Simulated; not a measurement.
# LiHf2O2: a trial structure relaxed, part 3 of 3

Aim: relax a trial structure of LiHf2O2 and see where it ends.

DFT PBE, scalar-relativistic, plane waves, PAW.

**5. Variant: ecutwfc 200 eV**

input.yaml reads:

```yaml
crystal:
  lattice:
    - [6.2555291353, 0.0, 0.0]
    - [0.0, 6.2555291353, 0.0]
    - [0.0, 0.0, 4.0012217098]
  atoms:
    - { symbol: Li, position: [0.0, 0.0, 0.0] }
    - { symbol: Li, position: [0.5, 0.5, 0.0] }
    - { symbol: Hf, position: [0.3210943886, 0.8210943886, 0.5] }
    - { symbol: Hf, position: [0.8210943886, 0.6789056114, 0.5] }
    - { symbol: Hf, position: [0.1789056114, 0.3210943886, 0.5] }
    - { symbol: Hf, position: [0.6789056114, 0.1789056114, 0.5] }
    - { symbol: O, position: [0.2902036453, 0.7902036453, 0.0] }
    - { symbol: O, position: [0.7902036453, 0.7097963547, 0.0] }
    - { symbol: O, position: [0.2097963547, 0.2902036453, 0.0] }
    - { symbol: O, position: [0.7097963547, 0.2097963547, 0.0] }
basis:
  ecutwfc: "200 eV"
kpoints:
  mp_grid: { grid: [6, 6, 10] }
hamiltonian:
  xc: pbe
scf:
  occupations: { method: gaussian, width: 0.1 }
output:
  forces: true
  eigenvalues: true
  stress: true
```

Launch:

```console
> dft run input.yaml --threads 1 --pin off --max-ram 2560MiB --backend cpu --events-out ev --progress --plain --runs-dir out
```

Standard output:

```text
Warning: basis.ecutwfc = 200 eV is below the records' recommended 420 eV, and the density's cutoff is lower with it unless basis.ecutrho_ratio is high enough to keep the records' density cutoff: compare with a run at a higher cutoff
Warning: RAYON_NUM_THREADS=1 ignored (pool sized by the plan → 1); use --threads N
Engine: dft, aarch64-unknown-linux-gnu
Pseudopotentials: kind: paw
Pseudopotential: Li, paw, valence charge 3, recommended cutoff 420 eV (normal), Li.paw
Pseudopotential: Hf, paw, valence charge 26, recommended cutoff 420 eV (normal), Hf.paw
Pseudopotential: O, paw, valence charge 6, recommended cutoff 420 eV (normal), O.paw
Functional definition: PBE
  parameter kappa = 0.804
  parameter beta = 0.06672455060314922
  exchange = pbe_x(kappa = kappa, mu = beta*pi^2/3)
  correlation = pbe_c(beta = beta)
Crystal: 10 atoms, lattice volume = 156.574 Å³
Basis set: ecut = 200 eV, 1009 PW (Γ), exchange–correlation on 60×60×40 points (8 copies of the dense FFT grid, shifted against one another)
Bands: 81, of which v1, the nominal top of the filled ones, is band 67 counted from 1 (66 counted from 0)
Symmetry: 16 space group operations
Space group: P4/mbm (ITA 127), of the structure as read, at distance tolerance 5.4e-5 Å
k-points: 60 of 360
Non-local potential: Li, projectors of the file, l = 0: 3, l = 1: 2, l = 2: 1
Non-local potential: Hf, projectors of the file, l = 0: 3, l = 1: 2, l = 2: 2, l = 3: 3
Non-local potential: O, projectors of the file, l = 0: 2, l = 1: 2, l = 2: 1
PAW form: soft (Blöchl's): semilocal exchange-correlation on the pseudo side does not see the compensation charge
PAW one-centre angular grid: Li, 110 points (default); XC on 64 Gauss nodes
PAW one-centre angular grid: Hf, 590 points (default); XC on 64 Gauss nodes
PAW one-centre angular grid: O, 110 points (default); XC on 64 Gauss nodes
Initial density: superposition of atomic densities (neutral atoms: chi_scale 0, normalization atom), corrected by the library's trained network
Initial wavefunctions: pseudopotential atomic-orbital guess
Functional: x = pbe(κ = 0.804, μ = 0.2195149727645171), c = pbe(β = 0.06672455060314922)
SCF iter   1: F=—  HF=-65531.889160 eV  |F-HF|=—  |Δ(HF+E_count)|=         —  Δρ=1.12e-1  dr2=9.69e0  ethr=1.77e-3  ⟨swp⟩=4.7  Hψ=14100  notcnv=0  defer=6
preconditioner: auto → LDOS  [metal: Δε(μ)=0.014 eV  Ē_g=16.657 eV  σ=0.100 eV  W_gap=0.08  n_scr=46 (ndim 8)  ℏωp=32.8 eV  f_vac=0.020  D(μ)=3.93/eV (n_scr^D=30)  β→1.0]
SCF iter   2: F=—  HF=-65526.458990 eV  |F-HF|=—  |Δ(HF+E_count)|=    5.43e0  Δρ=8.52e-2  dr2=8.29e0  ethr=1.77e-3  ⟨swp⟩=3.0  Hψ=13254  notcnv=0  defer=377
SCF iter   3: F=—  HF=-65523.655767 eV  |F-HF|=—  |Δ(HF+E_count)|=    2.80e0  Δρ=1.88e-2  dr2=5.40e-1  ethr=1.77e-3  ⟨swp⟩=2.0  Hψ=10052  notcnv=0  defer=448
SCF iter   4: F=—  HF=-65523.536679 eV  |F-HF|=—  |Δ(HF+E_count)|=   1.19e-1  Δρ=6.09e-3  dr2=5.57e-2  ethr=4.03e-4  ⟨swp⟩=2.1  Hψ=9003  notcnv=0  defer=416
SCF iter   5: F=—  HF=-65523.523919 eV  |F-HF|=—  |Δ(HF+E_count)|=   1.28e-2  Δρ=1.73e-3  dr2=4.16e-3  ethr=4.15e-5  ⟨swp⟩=2.0  Hψ=6724  notcnv=0  defer=416
SCF iter   6: F=—  HF=-65523.523300 eV  |F-HF|=—  |Δ(HF+E_count)|=   6.19e-4  Δρ=1.91e-4  dr2=4.97e-5  ethr=3.10e-6  ⟨swp⟩=2.0  Hψ=7389  notcnv=0  defer=416
SCF iter   7: F=—  HF=-65523.520432 eV  |F-HF|=—  |Δ(HF+E_count)|=   2.87e-3  Δρ=5.60e-5  dr2=4.09e-6  ethr=3.71e-8  ⟨swp⟩=2.0  Hψ=8552  notcnv=0  defer=416
SCF iter   8: F=—  HF=-65523.520432 eV  |F-HF|=—  |Δ(HF+E_count)|=   3.61e-7  Δρ=1.16e-5  dr2=1.82e-7  ethr=3.05e-9  ⟨swp⟩=2.0  Hψ=8131  notcnv=0  defer=416
SCF iter   9: F=-65523.520432 eV  HF=-65523.520432 eV  |F-HF|=2.24e-8  |Δ(HF+E_count)|=   1.88e-8  Δρ=4.56e-6  dr2=2.84e-8  ethr=7.46e-11  ⟨swp⟩=8.3  Hψ=16927  notcnv=0
SCF 1 converged in 9 iterations: F = -65523.520432 eV  dr2 = 2.84e-8
SCF converged after 9 iterations
Free energy (F): -65523.520432 eV
Harris-Foulkes:  -65523.520432 eV  (|F-HF|=2.24e-8)
Internal energy: -65523.502206 eV  (E = F + TS)
E sigma→0 (E₀):  -65523.511319 eV
Entropy (-TS):   -0.018226 eV (-1.823 meV/atom)
Fermi energy:    13.065740 eV
--- Per-component energies (eV) ---
  E_band       = -1016.283218
  E_kinetic    = 2546.260316
  E_local      = -26111.768917  (includes V_loc(G=0)·N_el)
  E_nonlocal   = -4620.377422
  E_hartree    = 11910.458344
  E_xc         = -1542.680408
  E_vxc        = -1501.986128  (∫ρ·V_xc dr)
  E_paw        = -28670.722553  (= ΣΔE_a)
  E_vpaw       = 4850.568882  (= ΣTr[D̂ρ^β])
  E_aug_tail   = 0.083310  (compensation charges beyond the density's cutoff)
  E_ewald      = -19034.754877
  E_smearing   = -0.018226  (= −TS)
  E_closure    = 0.000000  (closes the sum)
  Σ components = -65523.520432   (vs F -65523.520432, Δ=0.00e0)
--- Forces (eV/Å), atoms counted from 1 ---
  atom   1  Li     0.00000000    -0.00000000     0.00000000
  atom   2  Li     0.00000000     0.00000000     0.00000000
  atom   3  Hf    -0.03664684    -0.03664684     0.00000000
  atom   4  Hf    -0.03664684     0.03664684     0.00000000
  atom   5  Hf     0.03664684    -0.03664684     0.00000000
  atom   6  Hf     0.03664684     0.03664684     0.00000000
  atom   7  O     -0.20556916    -0.20556916     0.00000000
  atom   8  O     -0.20556916     0.20556916     0.00000000
  atom   9  O      0.20556916    -0.20556916     0.00000000
  atom  10  O      0.20556916     0.20556916     0.00000000
  max |Σ_I F_I| component: 2.78e-17 eV/Å
--- Stress (GPa, compression-positive) ---
       -2.156840       0.000000       0.000000
        0.000000      -2.156840       0.000000
        0.000000       0.000000       1.742716
  P = ⅓ Tr σ = -0.8570 GPa (-8.570 kbar)
--- Band table (eV; the first three rows and the last of 60) ---
  k-point 0: bands = ["-51.1656", "-51.1476", "-51.1476", "-51.1250", "-33.2317", "-33.2161", "-19.1777", "-19.1500", "-19.1433", "-19.1154", "-19.1154", "-19.0799", "-19.0574", "-19.0574", "-18.9084", "-18.8815", "-18.7788", "-18.7788", "-7.5158", "-7.3497", "-7.3497", "-7.1908", "-4.9745", "-4.9745", "-4.9702", "-4.9457", "-4.9415", "-4.9415", "-4.9313", "-4.9253", "-4.9196", "-4.9195", "-4.9187", "-4.9187", "-4.9109", "-4.9061", "-4.9046", "-4.9046", "-4.8945", "-4.8915", "-4.8759", "-4.8759", "-4.8578", "-4.8578", "-4.8520", "-4.8184", "-4.7826", "-4.7815", "-4.7609", "-4.7609", "7.8256", "7.9803", "8.2152", "8.2152", "8.2509", "9.1324", "9.2798", "9.3081", "9.3081", "9.6183", "9.6183", "9.6400", "9.9562", "11.7549", "11.7549", "11.7609", "12.9348", "13.7953", "13.8492", "14.1255", "14.1978", "14.3734", "14.3734", "14.8391", "14.8391", "15.1508", "15.9248", "16.2934", "17.0657", "17.0657", "18.2839"]
  k-point 1: bands = ["-51.1634", "-51.1509", "-51.1509", "-51.1392", "-33.2330", "-33.2290", "-19.1795", "-19.1563", "-19.1527", "-19.1429", "-19.1429", "-19.1036", "-19.0863", "-19.0863", "-18.9172", "-18.8894", "-18.7826", "-18.7826", "-7.4363", "-7.2714", "-7.2714", "-7.1001", "-4.9761", "-4.9761", "-4.9733", "-4.9561", "-4.9561", "-4.9535", "-4.9480", "-4.9480", "-4.9457", "-4.9364", "-4.9354", "-4.9308", "-4.9226", "-4.9191", "-4.9191", "-4.9026", "-4.9026", "-4.8954", "-4.8943", "-4.8941", "-4.8622", "-4.8622", "-4.8579", "-4.8516", "-4.8363", "-4.7735", "-4.7735", "-4.7615", "7.6618", "7.7105", "8.0510", "8.0510", "8.2079", "8.7491", "8.9196", "8.9196", "9.1120", "9.5367", "9.6222", "9.6222", "10.0835", "11.7502", "11.7502", "11.7598", "12.8481", "13.7603", "13.8073", "14.2243", "14.2823", "14.3900", "14.3900", "14.9750", "14.9750", "15.1465", "15.9076", "16.4631", "17.0699", "17.0699", "17.7223"]
  k-point 2: bands = ["-51.1514", "-51.1357", "-51.1357", "-51.1349", "-33.2174", "-33.2153", "-19.1758", "-19.1715", "-19.1715", "-19.1422", "-19.1158", "-19.0935", "-19.0817", "-19.0817", "-18.8942", "-18.8651", "-18.7622", "-18.7622", "-7.2010", "-7.0507", "-7.0507", "-6.8742", "-4.9602", "-4.9602", "-4.9349", "-4.9254", "-4.9254", "-4.9245", "-4.9197", "-4.9197", "-4.9075", "-4.9030", "-4.8981", "-4.8981", "-4.8782", "-4.8775", "-4.8737", "-4.8682", "-4.8682", "-4.8679", "-4.8521", "-4.8497", "-4.8285", "-4.8283", "-4.7967", "-4.7967", "-4.7821", "-4.7485", "-4.7485", "-4.7383", "7.3612", "7.5083", "7.6619", "7.7210", "7.7210", "8.4319", "8.4319", "8.5505", "8.8088", "9.4210", "9.5931", "9.5931", "10.0885", "11.7674", "11.7674", "11.7932", "12.7431", "13.8381", "13.8561", "14.3087", "14.4551", "14.4551", "14.9131", "15.3180", "15.4285", "15.4285", "15.9324", "16.8739", "17.0126", "17.3433", "17.3433"]
  k-point 59: bands = ["-51.1536", "-51.1536", "-51.1504", "-51.1504", "-33.2342", "-33.2342", "-19.3081", "-19.3081", "-19.2797", "-19.2797", "-19.0697", "-19.0697", "-19.0457", "-19.0457", "-19.0211", "-19.0211", "-18.8475", "-18.8475", "-6.4796", "-6.4796", "-6.4679", "-6.4679", "-4.9883", "-4.9883", "-4.9767", "-4.9767", "-4.9669", "-4.9669", "-4.9602", "-4.9602", "-4.9363", "-4.9363", "-4.9289", "-4.9289", "-4.9083", "-4.9083", "-4.8783", "-4.8783", "-4.8679", "-4.8679", "-4.8560", "-4.8560", "-4.8386", "-4.8386", "-4.8007", "-4.8007", "-4.6700", "-4.6700", "-4.6552", "-4.6552", "6.1164", "6.1164", "6.1604", "6.1604", "7.6993", "7.6993", "7.7641", "7.7641", "8.1120", "8.1120", "8.8911", "8.8911", "10.8559", "10.8559", "10.9599", "10.9599", "12.4477", "12.4477", "14.7391", "14.7391", "14.7568", "14.7568", "15.9564", "15.9564", "16.3828", "16.3828", "17.3377", "17.3377", "18.0205", "18.0205", "18.2987"]
```

Run time: 19 s. Hardware: 1 thread of Arm Neoverse V2, shared host; peak memory 0.47 GiB.

```csv
run,ending,energy change,pressure (GPa),gap (eV),force (eV/Å),cycles,time
step 4,converged,0,0.0,0.00,0.00,-,5.1 min
variant,converged,+4.84 eV/atom,-0.9,0.00,0.29,9,19 s
```

Changing the cutoff moves the energy by +4.84 eV/atom, and the pressure goes from 0.0 to -0.9 GPa and the largest force goes from 0.00 to 0.29 eV/Å. The lower cutoff gives the higher energy: the smaller basis describes the state less well. The log warns that the cutoff is under what these potentials recommend, so the shift is basis error. The variant is not converged in its settings.

**6. Results**

This closing draws on all 3 parts. Changes of volume or cell count from the first structure of part 1.

| quantity | value |
| --- | --- |
| symmetry at the end (tolerance 0.05 Å) | space group P4/mbm (No. 127) |
| conventional cell | a = 6.256 Å, b = 6.256 Å, c = 4.001 Å, α = 90.00°, β = 90.00°, γ = 90.00° |
| volume | 15.66 Å³/atom |
| energy over the elements (uncorrected; H, N, O, F and Cl as molecules) | -1.72 eV/atom |
| gap on the mesh | none (metal) |

What this shows: The space group P4/mbm (No. 127) is kept, and the volume per atom grows by 6.4 % from the first guess. It lies below the elements, which doesn't yet make it stable: competing phases were not computed in this session. No finished test with a distortion of lower symmetry is shown, so the end may be a saddle point. The runs treat Hf without spin-orbit coupling.
